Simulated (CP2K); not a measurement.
# CH2BrI (bromoiodomethane) at PBE0/TZV2P-MOLOPT-PBE0-GTH (core potential)

Aim: the energy change on altering one bond length of CH2BrI (bromoiodomethane) at PBE0/TZV2P-MOLOPT-PBE0-GTH (core potential), from 2 runs. 

The calculation is run with CP2K 2026.2.

3 further runs of the same task are left out: 1 that didn't finish, 2 set aside as unsound or not needed.

### 1 The system as given

CH2BrI: 5 atoms, total charge 0, spin state singlet. SMILES: `BrCI`. Geometry: relaxed at PBE0-D4/def2-TZVP.

Bond lengths: Br1–C2 1.920 Å, C2–I3 2.126 Å, C2–H4 1.084 Å, C2–H5 1.084 Å. Angles: Br1–C2–I3 114.5°, Br1–C2–H4 108.0°, Br1–C2–H5 108.0°, I3–C2–H4 107.3°, I3–C2–H5 107.3°, H4–C2–H5 111.8°.

### 2 The energy at PBE0/TZV2P-MOLOPT-PBE0-GTH (core potential)

molecule.xyz reads:

```xyz
5

Br    -1.807600    -0.091200     0.355300
C      0.027600     0.081600    -0.181200
I      1.424400    -0.779400     1.170600
H      0.257900     1.138200    -0.252900
H      0.147500    -0.422800    -1.133000
```

qs.inp reads:

```
&GLOBAL
    PROJECT qs
    RUN_TYPE ENERGY
    PRINT_LEVEL MEDIUM
&END GLOBAL

&FORCE_EVAL
    METHOD QUICKSTEP
    &DFT
        BASIS_SET_FILE_NAME BASIS_MOLOPT_UZH
        BASIS_SET_FILE_NAME BASIS_ADMM_UZH
        POTENTIAL_FILE_NAME POTENTIAL_UZH
        CHARGE 0
        MULTIPLICITY 1
        &QS
            METHOD GPW
            EPS_DEFAULT 1.0E-10
        &END QS
        # real-space grids
        &MGRID
            CUTOFF 400
            REL_CUTOFF 50
            NGRIDS 4
        &END MGRID
        &POISSON
            PERIODIC NONE
            POISSON_SOLVER MULTIPOLE
        &END POISSON
        # SCF settings
        &SCF
            SCF_GUESS ATOMIC
            EPS_SCF 1.0E-06
            MAX_SCF 40
            &OT ON
                MINIMIZER DIIS
                PRECONDITIONER FULL_ALL
            &END OT
            &OUTER_SCF
                EPS_SCF 1.0E-06
                MAX_SCF 10
            &END OUTER_SCF
        &END SCF
        &XC
            &XC_FUNCTIONAL
                &PBE
                    SCALE_X 0.75
                    SCALE_C 1.0
                &END PBE
            &END XC_FUNCTIONAL
            &HF
                FRACTION 0.25
                &SCREENING
                    EPS_SCHWARZ 1.0E-09
                    SCREEN_ON_INITIAL_P F
                &END SCREENING
                &INTERACTION_POTENTIAL
                    POTENTIAL_TYPE COULOMB
                &END INTERACTION_POTENTIAL
                &MEMORY
                    MAX_MEMORY 1050
                &END MEMORY
            &END HF
        &END XC
        &AUXILIARY_DENSITY_MATRIX_METHOD
            ADMM_TYPE ADMMS
            EXCH_CORRECTION_FUNC PBEX
        &END AUXILIARY_DENSITY_MATRIX_METHOD
        # extra output
        &PRINT
            &MOMENTS
                PERIODIC F
                REFERENCE COM
                MAX_MOMENT 1
            &END MOMENTS
            &MO_CUBES
                NLUMO 1
                NHOMO -1
                WRITE_CUBE F
            &END MO_CUBES
            &HIRSHFELD OFF
            &END HIRSHFELD
        &END PRINT
    &END DFT
    # structure
    &SUBSYS
        # box in angstrom
        &CELL
            ABC [angstrom] 10.2 8.9 9.3
            PERIODIC NONE
        &END CELL
        &TOPOLOGY
            COORD_FILE_NAME molecule.xyz
            COORD_FILE_FORMAT XYZ
            &CENTER_COORDINATES
            &END CENTER_COORDINATES
        &END TOPOLOGY
        &KIND Br
            BASIS_SET ORB TZV2P-MOLOPT-PBE0-GTH-q7
            BASIS_SET AUX_FIT admm-tzp-q7
            POTENTIAL GTH-PBE0-q7
        &END KIND
        &KIND C
            BASIS_SET ORB TZV2P-MOLOPT-PBE0-GTH-q4
            BASIS_SET AUX_FIT admm-tzp-q4
            POTENTIAL GTH-PBE0-q4
        &END KIND
        &KIND I
            BASIS_SET ORB TZV2P-MOLOPT-PBE0-GTH-q7
            BASIS_SET AUX_FIT admm-tzp-q7
            POTENTIAL GTH-PBE0-q7
        &END KIND
        &KIND H
            BASIS_SET ORB TZV2P-MOLOPT-PBE0-GTH-q1
            BASIS_SET AUX_FIT admm-tzp-q1
            POTENTIAL GTH-PBE0-q1
        &END KIND
    &END SUBSYS
&END FORCE_EVAL
```

Command:

```console
$ OMP_NUM_THREADS=1 cp2k.psmp -i qs.inp -o qs.out
```

Standard output:

```text
CP2K| version string:                                       CP2K version 2026.2
[...]
 GLOBAL| Method name                                                        CP2K
[...]
 GLOBAL| Run type                                                         ENERGY
[...]
 DFT| Spin restricted Kohn-Sham (RKS) calculation                            RKS
 DFT| Multiplicity                                                             1
[...]
 DFT| Charge                                                                   0
[...]
 FUNCTIONAL| PBE:
 QS| Method:                                                                 GPW
[...]
 QS| Density cutoff [a.u.]:                                                200.0
[...]
 QS| Relative density cutoff [a.u.]:                                        25.0
[...]
                             - Atoms:                                          5
[...]
                             - Spherical basis functions:                    115
[...]
 Number of electrons:                                                         20
[...]
     1 OT DIIS     0.15E+00    2.8     0.12387627       -31.0104356213 -3.10E+01
[...]
    20 OT DIIS     0.15E+00    1.7     0.00000084       -31.8479120493 -9.15E-11
  *** SCF run converged in    20 steps ***
[...]
  Overlap energy of the core charge distribution:               0.00000084792872
  Self energy of the core charge distribution:                -69.19037056120430
  Core Hamiltonian energy:                                     16.29928191484876
  Hartree energy:                                              28.33422140936669
  Exchange-correlation energy:                                 -5.63845498189631
  Hartree-Fock Exchange energy:                                -1.65259067836817
  Total energy:                                               -31.84791204932461
[...]
                     Mulliken Population Analysis
 #  Atom  Element  Kind  Atomic population                           Net charge
       1     Br       1          7.102720                             -0.102720
       2     C        2          4.160501                             -0.160501
       3     I        3          6.986990                              0.013010
       4     H        4          0.874633                              0.125367
       5     H        4          0.875156                              0.124844
 # Total charge                             20.000000                  0.000000
[...]
  Dipole moment [Debye]
    X=  0.3176366E+00 Y=  0.6620449E+00 Z= -0.1195364E+01  Total=      1.4028867
[...]
 WARNING : did not converge in ot_eigensolver
 number of iterations          299  exceeded maximum
 current gradient / target gradient   3.0368085393387041E-004  /    1.0000000000000001E-005
[...]
 HOMO - LUMO gap [eV] :    6.017531
 ENERGY| Total FORCE_EVAL ( QS ) energy [hartree]            -31.847912049324609
[...]
```

Wall time 41 s (1 thread of Intel Xeon Platinum 8488C (Sapphire Rapids), shared host); peak memory 0.85 GiB.

### 3 The distorted shape at the same level

molecule.inp reads:

```
&GLOBAL
  PROJECT_NAME molecule
  RUN_TYPE ENERGY
  PRINT_LEVEL MEDIUM
&END

&FORCE_EVAL
  METHOD Quickstep
  &DFT
    BASIS_SET_FILE_NAME BASIS_MOLOPT_UZH
    BASIS_SET_FILE_NAME BASIS_ADMM_UZH
    POTENTIAL_FILE_NAME POTENTIAL_UZH
    &QS
      METHOD GPW
      EPS_DEFAULT 1.0E-10
    &END
    &MGRID
      CUTOFF 400
      REL_CUTOFF 50
      NGRIDS 4
    &END
    &POISSON
      PERIODIC NONE
      POISSON_SOLVER MULTIPOLE
    &END
    &SCF
      SCF_GUESS ATOMIC
      EPS_SCF 1.0E-06
      MAX_SCF 50
      &OT
        MINIMIZER DIIS
        PRECONDITIONER FULL_ALL
      &END
      &OUTER_SCF
        EPS_SCF 1.0E-06
        MAX_SCF 10
      &END
    &END
    &XC
      &XC_FUNCTIONAL
        &PBE
          SCALE_X 0.75
          SCALE_C 1.0
        &END
      &END
      &HF
        FRACTION 0.25
        &SCREENING
          EPS_SCHWARZ 1.0E-09
        &END
        &MEMORY
          MAX_MEMORY 1050
        &END
      &END
    &END
    &AUXILIARY_DENSITY_MATRIX_METHOD
      ADMM_TYPE ADMMS
      EXCH_CORRECTION_FUNC PBEX
    &END
    &PRINT
      &MOMENTS
        PERIODIC F
        REFERENCE COM
        MAX_MOMENT 1
      &END
      &MO_CUBES
        NLUMO 1
        NHOMO -1
        WRITE_CUBE F
      &END
      &HIRSHFELD OFF
      &END
    &END
  &END
  &SUBSYS
    &CELL
      ABC 10.2 10.2 9.3
      PERIODIC NONE
    &END
    &COORD
      UNIT bohr
      Br    -3.9381061    -2.5683287     0.8340098
      C     -0.4700807    -2.2417840    -0.1798282
      I      2.1694887    -3.8688382     2.3747035
      H      0.4873604     2.1508863    -0.4779117
      H     -0.2435025    -3.1949618    -1.9784696
    &END
    &TOPOLOGY
      &CENTER_COORDINATES
      &END
    &END
    &KIND Br
      BASIS_SET ORB TZV2P-MOLOPT-PBE0-GTH-q7
      BASIS_SET AUX_FIT admm-tzp-q7
      POTENTIAL GTH-PBE0-q7
    &END
    &KIND C
      BASIS_SET ORB TZV2P-MOLOPT-PBE0-GTH-q4
      BASIS_SET AUX_FIT admm-tzp-q4
      POTENTIAL GTH-PBE0-q4
    &END
    &KIND I
      BASIS_SET ORB TZV2P-MOLOPT-PBE0-GTH-q7
      BASIS_SET AUX_FIT admm-tzp-q7
      POTENTIAL GTH-PBE0-q7
    &END
    &KIND H
      BASIS_SET ORB TZV2P-MOLOPT-PBE0-GTH-q1
      BASIS_SET AUX_FIT admm-tzp-q1
      POTENTIAL GTH-PBE0-q1
    &END
  &END
&END
```

Command:

```console
$ OMP_NUM_THREADS=1 cp2k.psmp -i molecule.inp -o molecule.out
```

Standard output (excerpt; [...] marks lines left out):

```text
CP2K| version string:                                       CP2K version 2026.2
[...]
 GLOBAL| Method name                                                        CP2K
[...]
 GLOBAL| Run type                                                         ENERGY
[...]
 DFT| Spin restricted Kohn-Sham (RKS) calculation                            RKS
 DFT| Multiplicity                                                             1
[...]
 DFT| Charge                                                                   0
[...]
 FUNCTIONAL| PBE:
 QS| Method:                                                                 GPW
[...]
 QS| Density cutoff [a.u.]:                                                200.0
[...]
 QS| Relative density cutoff [a.u.]:                                        25.0
[...]
                             - Atoms:                                          5
[...]
                             - Spherical basis functions:                    115
[...]
 Number of electrons:                                                         20
[...]
     1 OT DIIS     0.15E+00    3.4     0.11073509       -30.3241167201 -3.03E+01
[...]
    27 OT DIIS     0.15E+00    2.3     0.00000067       -31.6697859200 -7.60E-11
  *** SCF run converged in    27 steps ***
[...]
  Overlap energy of the core charge distribution:               0.00000043050023
  Self energy of the core charge distribution:                -69.19037056120430
  Core Hamiltonian energy:                                     15.88039013012476
  Hartree energy:                                              28.70932164364601
  Exchange-correlation energy:                                 -5.48207198278616
  Hartree-Fock Exchange energy:                                -1.58705558026632
  Total energy:                                               -31.66978591998578
[...]
                     Mulliken Population Analysis
 #  Atom  Element  Kind  Atomic population                           Net charge
       1     Br       1          7.026078                             -0.026078
       2     C        2          4.243428                             -0.243428
       3     I        3          6.904663                              0.095337
[...]
  Dipole moment [Debye]
    X=  0.3009151E-02 Y= -0.5524106E+00 Z= -0.5122704E+00  Total=      0.7533840
[...]
 HOMO - LUMO gap [eV] :    3.217754
 ENERGY| Total FORCE_EVAL ( QS ) energy [hartree]            -31.669785919985785
[...]
```

Run time: 68 s. Hardware: 1 thread of Intel Xeon Platinum 8488C (Sapphire Rapids), shared host; peak memory 0.96 GiB.

### 4 What came out

Level: PBE0/TZV2P-MOLOPT-PBE0-GTH (core potential).

```
                                                         quantity         value
                                        first shape: total energy  -31.84791 Eh
                                       first shape: dipole moment        1.40 D
                                         first shape: HOMO energy      -7.57 eV
                                         first shape: LUMO energy      -1.55 eV
                                       first shape: HOMO–LUMO gap       6.02 eV
                                    distorted shape: total energy  -31.66979 Eh
                                   distorted shape: dipole moment        0.75 D
                                     distorted shape: HOMO energy      -6.97 eV
                                     distorted shape: LUMO energy      -3.75 eV
                                   distorted shape: HOMO–LUMO gap       3.22 eV
energy change with the C2–H4 bond stretched from 1.084 to 2.384 Å      4.847 eV
```

In words: One bond (distorted shape) is far stretched, which a spin-restricted single reference describes badly; a broken-symmetry solution may lie lower. With the C2–H4 bond stretched from 1.084 to 2.384 Å the energy rises by 4.85 eV (112 kcal/mol). A restricted reference can't describe the breaking bond well at this length.
